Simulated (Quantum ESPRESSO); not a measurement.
An input for Quantum ESPRESSO 7.5 (Y2Se3):

File pw.in:

```
&CONTROL
  calculation = 'scf'
  prefix = 'pwscf'
  outdir = './tmp'
  pseudo_dir = './pseudo'
  tprnfor = .true.
  tstress = .true.
  disk_io = 'nowf'
/
&SYSTEM
  ibrav = 0
  nat = 5
  ntyp = 2
  ecutwfc = 70
  nbnd = 46
  input_dft = 'XC-000I-000I-162L-000I-000I-000I'
  occupations = 'smearing'
  smearing = 'fd'
  degauss = 0.01469973
  lspinorb = .true.
/
&ELECTRONS
  conv_thr = 1d-09
  electron_maxstep = 100
  mixing_beta = 0.5
/
ATOMIC_SPECIES
Y     88.9058 39_Y_11_2.1_2.4_pbe_n_v1.0.upf
Se    78.9710 34_Se_16_1.9_2.1_pbe_n_v1.0.upf
CELL_PARAMETERS angstrom
   4.5998532500    0.0000000000    0.0000000000
  -2.2999266300    3.9835897700    0.0000000000
   0.0000000000    0.0000000000    7.5649621700
ATOMIC_POSITIONS crystal
Y      0.3333333300    0.6666666700    0.9182443800
Y      0.6666666700    0.3333333300    0.9182443800
Se     0.3333333300    0.6666666700    0.3365620900
Se     0.6666666700    0.3333333300    0.3365620900
Se     0.0000000000    0.0000000000    0.7037179500
K_POINTS automatic
7 7 4 0 0 0
```

Potentials or basis: SPMS 1.0 PBE.

Run with:

```bash
$ OMP_NUM_THREADS=1 pw.x -in pw.in > pw.out
```

Question: How does this run end?

Answer: The run stopped without a result. It printed:

pw.out:

```text
This program is part of the open-source Quantum ESPRESSO suite
     for quantum simulation of materials; please cite
         "P. Giannozzi et al., J. Phys.:Condens. Matter 21 395502 (2009);
         "P. Giannozzi et al., J. Phys.:Condens. Matter 29 465901 (2017);
         "P. Giannozzi et al., J. Chem. Phys. 152 154105 (2020);
     in publications or presentations arising from this work. More details at

     IMPORTANT: XC functional enforced from input :
     Exchange-correlation= XC-000I-000I-162L-000I-000I-000I
                           (   0   0   0 162   0   0   0)
     Any further DFT definition will be discarded
     Please, verify this is what you really want

 %%%%%%%%%%%%%%%%%%%%%%%%%%%%%%%%%%%%%%%%%%%%%%%%%%%%%%%%%%%%%%%%%%%%%%%%%%%%%%
     Error in routine setup (1):
     spin orbit requires a non collinear calculation
 %%%%%%%%%%%%%%%%%%%%%%%%%%%%%%%%%%%%%%%%%%%%%%%%%%%%%%%%%%%%%%%%%%%%%%%%%%%%%%

     stopping ...
```

Run time: the HCTH single point behind this (5 atoms in its input) lasted 0.09 s of wall time on one thread of Intel Xeon Platinum 8259CL (Skylake/Cascade Lake). The host was shared with other jobs.
